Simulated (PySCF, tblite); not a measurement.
# C₃H₁₂GeOSi₂: geometry, infrared bands and NMR shifts

Aim: predict the infrared bands and NMR shifts of C₃H₁₂GeOSi₂ (`O=CCC[SiH2][GeH2][SiH3]`).

Computed with tblite 0.8.0 and PySCF 2.14.0, with density-fitted response routines of our own, on a single molecule in the gas phase. Atoms are numbered from 0 throughout.

## 1. The starting structure

19 atoms, charge 0, multiplicity 1; geometry from: force field or distance geometry start.

Bonds of the start (Å): O0–C1 1.23, C1–C2 1.48, C2–C3 1.50, C3–Si4 1.87, Si4–Ge5 2.30, Ge5–Si6 2.30, C1–H7 1.08, C2–H8 1.10, C2–H9 1.13, C3–H10 1.09, C3–H11 1.13, Si4–H12 1.45, Si4–H13 1.48, Ge5–H14 1.55, Ge5–H15 1.55, Si6–H16 1.46, Si6–H17 1.47, Si6–H18 1.48.

## 2. Optimising the geometry with GFN2-xTB

What the job is given:

```
{"job": {"kind": "relax", "xc": "GFN2-xTB", "basis": "xTB"}, "charge": 0, "multiplicity": 1}
O     -2.238500     0.052900     1.983100
C     -2.466900     0.916900     1.144000
C     -2.201900     0.728600    -0.304100
C     -1.661100    -0.620200    -0.664800
Si    -0.033000    -0.988400     0.188000
Ge     1.505800     0.456700    -0.734000
Si     3.570000     0.395100     0.280600
H     -2.852500     1.872700     1.479400
H     -1.585000     1.554000    -0.701800
H     -3.215300     0.798000    -0.794900
H     -1.556700    -0.737500    -1.740500
H     -2.386500    -1.384900    -0.253000
H     -0.124400    -0.845000     1.632600
H      0.356500    -2.356500    -0.234800
H      1.026100     1.929900    -0.607500
H      1.713900     0.029100    -2.213600
H      4.460200    -0.540000    -0.396400
H      4.198500     1.718200     0.213900
H      3.481200     0.060200     1.716200
```

On the command line:

```
OMP_NUM_THREADS=1 python probes_run.py task.json out
```

One launch serves the whole session: the jobs run in the order shown.

What it wrote:

```text
step      E/eV     max force
  0    -597.39449    2.414
  1    -597.48195    2.665
  2    -597.54340    0.591
  3    -597.57466    0.522
  4    -597.66346    0.537
  5    -597.69142    0.453
  6    -597.72026    0.351
  7    -597.73322    0.275
  8    -597.74439    0.232
  9    -597.75078    0.194
 10    -597.75551    0.169
 11    -597.75914    0.122
 12    -597.76274    0.160
 13    -597.76604    0.161
 14    -597.76873    0.192
 15    -597.77059    0.138
 16    -597.77180    0.087
 17    -597.77265    0.074
 18    -597.77344    0.089
 19    -597.77449    0.115
 20    -597.77611    0.122
 21    -597.77821    0.150
 22    -597.78022    0.126
 23    -597.78179    0.098
 24    -597.78317    0.106
 25    -597.78463    0.081
 26    -597.78607    0.085
 27    -597.78702    0.051
 28    -597.78752    0.051
 29    -597.78800    0.053
 30    -597.78876    0.078
 31    -597.78983    0.098
 32    -597.79099    0.081
 33    -597.79194    0.070
 34    -597.79265    0.069
 35    -597.79319    0.063
 36    -597.79360    0.050
 37    -597.79391    0.043
 38    -597.79422    0.038
 39    -597.79456    0.064
 40    -597.79488    0.066
 41    -597.79511    0.046
 42    -597.79529    0.033
 43    -597.79550    0.049
 44    -597.79581    0.061
 45    -597.79614    0.054
 46    -597.79640    0.034
 47    -597.79661    0.044
 48    -597.79687    0.047
 49    -597.79727    0.075
 50    -597.79779    0.084
 51    -597.79827    0.055
 52    -597.79862    0.048
 53    -597.79892    0.053
 54    -597.79930    0.071
 55    -597.79986    0.089
 56    -597.80060    0.082
 57    -597.80141    0.056
 58    -597.80210    0.057
 59    -597.80267    0.070
 60    -597.80327    0.065
 61    -597.80398    0.067
 62    -597.80481    0.074
 63    -597.80572    0.078
 64    -597.80660    0.076
 65    -597.80735    0.069
 66    -597.80800    0.054
 67    -597.80864    0.059
 68    -597.80939    0.079
 69    -597.81030    0.116
 70    -597.81139    0.169
 71    -597.81304    0.116
 72    -597.81724    0.187
 73    -597.82057    0.193
 74    -597.82217    0.741
 75    -597.83319    0.287
 76    -597.84192    0.248
 77    -597.84878    0.672
 78    -597.85234    0.495
 79    -597.86134    0.168
 80    -597.86640    0.148
 81    -597.87269    0.345
 82    -597.88072    0.195
 83    -597.88654    0.180
 84    -597.89179    0.180
 85    -597.89881    0.127
 86    -597.90210    0.129
 87    -597.90480    0.142
 88    -597.90788    0.136
 89    -597.91115    0.129
 90    -597.91359    0.092
 91    -597.91498    0.107
 92    -597.91599    0.082
 93    -597.91714    0.077
 94    -597.91864    0.097
 95    -597.92014    0.088
 96    -597.92149    0.125
 97    -597.92288    0.134
 98    -597.92445    0.128
 99    -597.92607    0.120
100    -597.92740    0.082
101    -597.92836    0.103
102    -597.92922    0.127
103    -597.93043    0.123
104    -597.93224    0.130
105    -597.93434    0.130
106    -597.93642    0.101
107    -597.93818    0.122
108    -597.93981    0.115
109    -597.94179    0.118
110    -597.94424    0.096
111    -597.94682    0.143
112    -597.94893    0.120
113    -597.95051    0.113
114    -597.95138    0.067
115    -597.95190    0.045
116    -597.95229    0.046
117    -597.95272    0.050
118    -597.95313    0.050
119    -597.95360    0.051
120    -597.95393    0.036
121    -597.95410    0.037
122    -597.95418    0.019
123    -597.95424    0.017
124    -597.95429    0.016
125    -597.95434    0.020
126    -597.95440    0.021
127    -597.95446    0.020
128    -597.95450    0.014
129    -597.95453    0.012
130    -597.95456    0.010
```

Along the way: (not every step is listed)

| step | energy from step 0 (eV) | largest force (eV/Å) |
| --- | --- | --- |
| 0 | 0.0000 | 2.4142 |
| 1 | -0.0875 | 2.6650 |
| 2 | -0.1489 | 0.5906 |
| 3 | -0.1802 | 0.5219 |
| 4 | -0.2690 | 0.5375 |
| 5 | -0.2969 | 0.4528 |
| 6 | -0.3258 | 0.3507 |
| 7 | -0.3387 | 0.2747 |
| 8 | -0.3499 | 0.2323 |
| 19 | -0.3800 | 0.1151 |
| 30 | -0.3943 | 0.0779 |
| 41 | -0.4006 | 0.0456 |
| 52 | -0.4041 | 0.0482 |
| 63 | -0.4112 | 0.0775 |
| 74 | -0.4277 | 0.7408 |
| 85 | -0.5043 | 0.1270 |
| 96 | -0.5270 | 0.1247 |
| 107 | -0.5437 | 0.1223 |
| 118 | -0.5586 | 0.0500 |
| 125 | -0.5598 | 0.0195 |
| 126 | -0.5599 | 0.0213 |
| 127 | -0.5600 | 0.0196 |
| 128 | -0.5600 | 0.0141 |
| 129 | -0.5600 | 0.0122 |
| 130 | -0.5601 | 0.0100 |

Close pairs (by a distance rule), those that changed most:

| bond | before (Å) | after (Å) | change (Å) |
| --- | --- | --- | --- |
| Si4–Ge5 | 2.304 | 2.349 | +0.046 |
| C3–Si4 | 1.874 | 1.916 | +0.042 |
| C3–H11 | 1.132 | 1.090 | -0.042 |
| Ge5–Si6 | 2.301 | 2.338 | +0.037 |
| C2–H9 | 1.128 | 1.093 | -0.035 |
| Ge5–H14 | 1.554 | 1.521 | -0.033 |
| O0–C1 | 1.226 | 1.201 | -0.025 |
| Ge5–H15 | 1.554 | 1.530 | -0.024 |

The end geometry stands in the next job.

## 3. Harmonic vibrations with GFN2-xTB

What the job is given:

```
{"job": {"kind": "ir", "xc": "GFN2-xTB", "basis": "xTB"}, "charge": 0, "multiplicity": 1}
O     -1.246360     0.715134     1.608831
C     -2.067902     1.157986     0.852390
C     -2.321496     0.601302    -0.505949
C     -1.871117    -0.847739    -0.603970
Si    -0.138637    -1.155107     0.155454
Ge     1.377520     0.601191    -0.212762
Si     3.640108     0.450456     0.357666
H     -2.667251     2.044680     1.127632
H     -1.721349     1.222533    -1.184925
H     -3.369824     0.737661    -0.782722
H     -1.869900    -1.148101    -1.650699
H     -2.597967    -1.480798    -0.095083
H     -0.196836    -1.650404     1.528353
H      0.372288    -2.300016    -0.633452
H      0.855192     1.941988     0.280258
H      1.338975     0.923226    -1.708125
H      4.278416    -0.661607    -0.350370
H      4.382233     1.667404     0.016619
H      3.814106     0.219790     1.793395
```

What it wrote:

```text
mode    cm-1     km/mol
  1     -14.7      1.01
  2      33.3      0.01
  3      54.6      1.87
  4      87.9      0.92
  5      93.1      2.75
  6     127.9     17.43
  7     154.8     21.12
  8     210.9      6.14
  9     263.8     20.17
 10     319.8      6.82
 11     350.5      2.91
 12     387.0      1.13
 13     439.6     15.33
 14     446.7     25.85
 15     495.3     29.21
 16     554.8    104.63
 17     598.5     14.16
 18     630.7    902.49
 19     647.4      3.08
 20     671.4     53.88
 21     737.1     42.75
 22     774.3     47.31
 23     790.6    436.51
 24     795.4    145.38
 25     805.7     78.54
 26     812.6    128.94
 27     858.3    291.32
 28     912.9    197.22
 29     942.0      4.51
 30     958.6     18.57
 31    1088.6      7.98
 32    1104.6      7.95
 33    1181.4      5.73
 34    1265.1      8.65
 35    1315.8      9.66
 36    1354.7     13.40
 37    1423.0     24.31
 38    1481.3      1.70
 39    1763.4     59.49
 40    1776.0    545.77
 41    1856.0    557.57
 42    2101.7    393.41
 43    2229.1    271.35
 44    2237.2    250.93
 45    2239.9    345.48
 46    2267.2    357.31
 47    2791.2    127.32
 48    2897.2      7.94
 49    2963.3     37.26
 50    2990.7     42.12
 51    3005.1     20.09
```

Which atoms move in the most intense modes:

| cm⁻¹ | km/mol | atoms |
| --- | --- | --- |
| 631 | 902.5 | H14 31 %, H15 31 %, H13 20 % |
| 791 | 436.5 | H17 31 %, H18 26 %, H16 25 % |
| 858 | 291.3 | H12 52 %, H13 41 % |
| 1776 | 545.8 | H15 63 %, H14 19 %, C1 10 % |
| 1856 | 557.6 | H14 78 %, H15 20 % |
| 2102 | 393.4 | H13 96 % |
| 2240 | 345.5 | H18 73 %, H16 21 % |
| 2267 | 357.3 | H12 95 % |

## 4. NMR shieldings: PBE0/pcSseg-1

Settings changed since step 3:

```diff
@@ -1,2 +1,2 @@
-{"job": {"kind": "ir", "xc": "GFN2-xTB", "basis": "xTB"}, "charge": 0, "multiplicity": 1}
+{"job": {"kind": "nmr", "xc": "PBE0", "basis": "pcSseg-1"}, "charge": 0, "multiplicity": 1}
 O     -1.246360     0.715134     1.608831
```

With the program's defaults for keys left out, this is: GIAO PBE0/pcSseg-1 NMR shielding, non-relativistic, gas phase.

What it wrote:

```text
coarse grid: 70624 points
cycle   1  E = -2851.5954659260  dE = -1.142e-01  |g| = 1.100e+00  |ddm| = 3.960e+00
cycle   2  E = -2851.2326795514  dE =  3.628e-01  |g| = 1.719e+00  |ddm| = 1.990e+00
cycle   3  E = -2851.7132755444  dE = -4.806e-01  |g| = 3.935e-01  |ddm| = 1.645e+00
cycle   4  E = -2851.7394835581  dE = -2.621e-02  |g| = 8.240e-02  |ddm| = 3.038e-01
cycle   5  E = -2851.7403680603  dE = -8.845e-04  |g| = 1.528e-02  |ddm| = 7.799e-02
cycle   6  E = -2851.7404212451  dE = -5.318e-05  |g| = 4.678e-03  |ddm| = 2.063e-02
cycle   7  E = -2851.7404261372  dE = -4.892e-06  |g| = 1.232e-03  |ddm| = 4.906e-03
final grid: 146192 points
cycle   8  E = -2851.7405096902  dE =  3.484e-07  |g| = 2.005e-03  |ddm| = 3.624e-03
cycle   9  E = -2851.7405078257  dE =  1.864e-06  |g| = 3.784e-03  |ddm| = 4.158e-03
cycle  10  E = -2851.7405104359  dE = -2.610e-06  |g| = 3.871e-04  |ddm| = 2.715e-03
cycle  11  E = -2851.7405104660  dE = -3.010e-08  |g| = 2.836e-05  |ddm| = 3.159e-04
cycle  12  E = -2851.7405104661  dE = -1.601e-10  |g| = 6.616e-06  |ddm| = 3.842e-05
converged SCF energy = -2851.7405104661

GIAO shielding tensors (ppm)
atom      isotropic    diamagn.    paramagn.     s11        s22        s33       span
  0 O     -340.919     406.463    -747.382   -927.350   -455.757    360.350   1287.700
  1 C      -26.943     248.883    -275.825   -122.551    -55.519     97.243    219.794
  2 C      143.677     255.670    -111.993    121.036    139.419    170.575     49.539
  3 C      181.839     252.980     -71.141    178.116    179.723    187.677      9.561
  4 Si     417.394     879.865    -462.471    375.388    412.546    464.247     88.859
  5 Ge    1731.374    2761.941   -1030.568   1641.687   1761.064   1791.370    149.683
  6 Si     458.252     879.475    -421.223    442.095    456.263    476.398     34.302
  7 H       21.668      27.473      -5.805     19.155     20.832     25.017      5.862
  8 H       29.290      33.011      -3.722     24.645     30.460     32.764      8.119
  9 H       28.667      29.699      -1.032     23.972     27.134     34.894     10.922
 10 H       30.854      31.540      -0.686     26.178     28.546     37.839     11.660
 11 H       30.773      30.495       0.277     25.266     28.553     38.499     13.233
 12 H       26.966      29.544      -2.578     23.523     24.967     32.407      8.884
 13 H       27.483      29.859      -2.377     23.141     26.065     33.243     10.102
 14 H       28.980      32.748      -3.768     21.611     25.466     39.862     18.251
 15 H       28.568      32.125      -3.557     21.582     24.271     39.849     18.267
 16 H       28.116      27.846       0.270     24.104     25.907     34.335     10.231
 17 H       28.050      27.700       0.350     23.976     25.527     34.647     10.671
 18 H       28.051      27.823       0.228     23.957     26.000     34.196     10.239
```

Run time: 90 s. Hardware: 1 thread of Arm Neoverse N1, shared host; peak memory 1.1 GiB.

The references, computed at this level on geometries of the same kind, shield at (ppm): ¹H TMS 31.72, ¹³C TMS 186.9, ²⁹Si TMS 349.2, ¹⁷O H2O 336.1, ⁷³Ge GeMe4 1331. Their shielding less the atom's gives the shift. The references are single molecules in the gas phase, so shifts against H2O, NH3, PH3, H3PO4 or CFCl3 are not on the usual liquid scales and can be off by tens of ppm. Atoms listed in one row are averaged.

```csv
atoms,environment,σ (ppm),δ (ppm)
C1,aldehyde carbonyl carbon,-26.9,213.9
C2,sp3 CH2 α to a carbonyl,143.7,43.2
C3,sp3 CH2 bonded to Si,181.8,5.1
H7,hydrogen on an aldehyde carbonyl carbon,21.67,10.05
"H12, H13","hydrogen on a silicon bonded to C, Ge",27.22,4.49
"H16, H17, H18",hydrogen on a silicon bonded to Ge,28.07,3.64
"H14, H15",hydrogen on a germanium bonded to 2 Si,28.77,2.94
"H8, H9",hydrogen on an sp3 CH2 α to a carbonyl,28.98,2.74
"H10, H11",hydrogen on an sp3 CH2 bonded to Si,30.81,0.90
O0,aldehyde oxygen,-340.9,677.0
Si4,"silicon bonded to C, Ge, 2 H",417.4,-68.2
Si6,"silicon bonded to Ge, 3 H",458.3,-109.1
Ge5,"germanium bonded to 2 Si, 2 H",1731,-400
```

The run also stored atomic charges by several schemes (e):

| atoms | Mulliken | IAO | Hirshfeld | ESP fit |
| --- | --- | --- | --- | --- |
| O0 | -0.37 | -0.37 | -0.16 | -0.44 |
| C1 | 0.26 | 0.27 | 0.15 | 0.45 |
| C2 | -0.29 | -0.31 | -0.07 | -0.08 |
| C3 | -0.52 | -0.52 | -0.15 | -0.10 |
| Si4 | 0.60 | 0.51 | 0.23 | 0.35 |
| Ge5 | -0.50 | 0.03 | 0.12 | 0.06 |
| Si6 | 0.41 | 0.33 | 0.22 | 0.21 |

Mayer bond orders: O0–C1 1.93, C1–C2 1.00, C2–C3 1.04, C3–Si4 0.88, Si4–Ge5 0.87, Ge5–Si6 0.91.

## 5. What came out

```
                                                              quantity                                    value
                             strongest single infrared mode (GFN2-xTB)                     631 cm⁻¹, 902 km/mol
                                          zero-point energy (GFN2-xTB)                            80.5 kcal/mol
                                ¹³C shifts against TMS (PBE0/pcSseg-1)                     213.9, 43.2, 5.1 ppm
¹H shifts against TMS (PBE0/pcSseg-1, means over atoms taken as alike)  10.05, 4.49, 3.64, 2.94, 2.74, 0.90 ppm
                                ¹⁷O shifts against H2O (PBE0/pcSseg-1)                                677.0 ppm
                               ²⁹Si shifts against TMS (PBE0/pcSseg-1)                        -68.2, -109.1 ppm
                             ⁷³Ge shifts against GeMe4 (PBE0/pcSseg-1)                                 -400 ppm
```

Over 130 steps the energy fell by 0.560 eV; of the close pairs, Si4–Ge5 changed most, 2.304 to 2.349 Å. The lowest mode is slightly imaginary (15i cm⁻¹), a soft motion within the noise of the Hessian, so the minimum is not strictly shown. The strongest single mode, at 631 cm⁻¹, is carried by H14, H15, H13. GFN2-xTB is a fitted tight-binding method: band positions and strengths are rough. Its intensities can rank the bands wrongly. The most deshielded carbon is C1 (aldehyde carbonyl carbon), at 213.9 ppm: the double bond to the heteroatom, with no lone-pair donor beside it, deshields it most. H7 (hydrogen on an aldehyde carbonyl carbon) lies farthest downfield among hydrogen, at 10.05 ppm; deshielded by the polar, anisotropic C=O bond. At PBE0/pcSseg-1: The widest tensor belongs to O0: span 1288 ppm, with a paramagnetic part of -747 ppm. Spin-orbit coupling is left out, which matters for shieldings and couplings at and beside the heavy atoms.
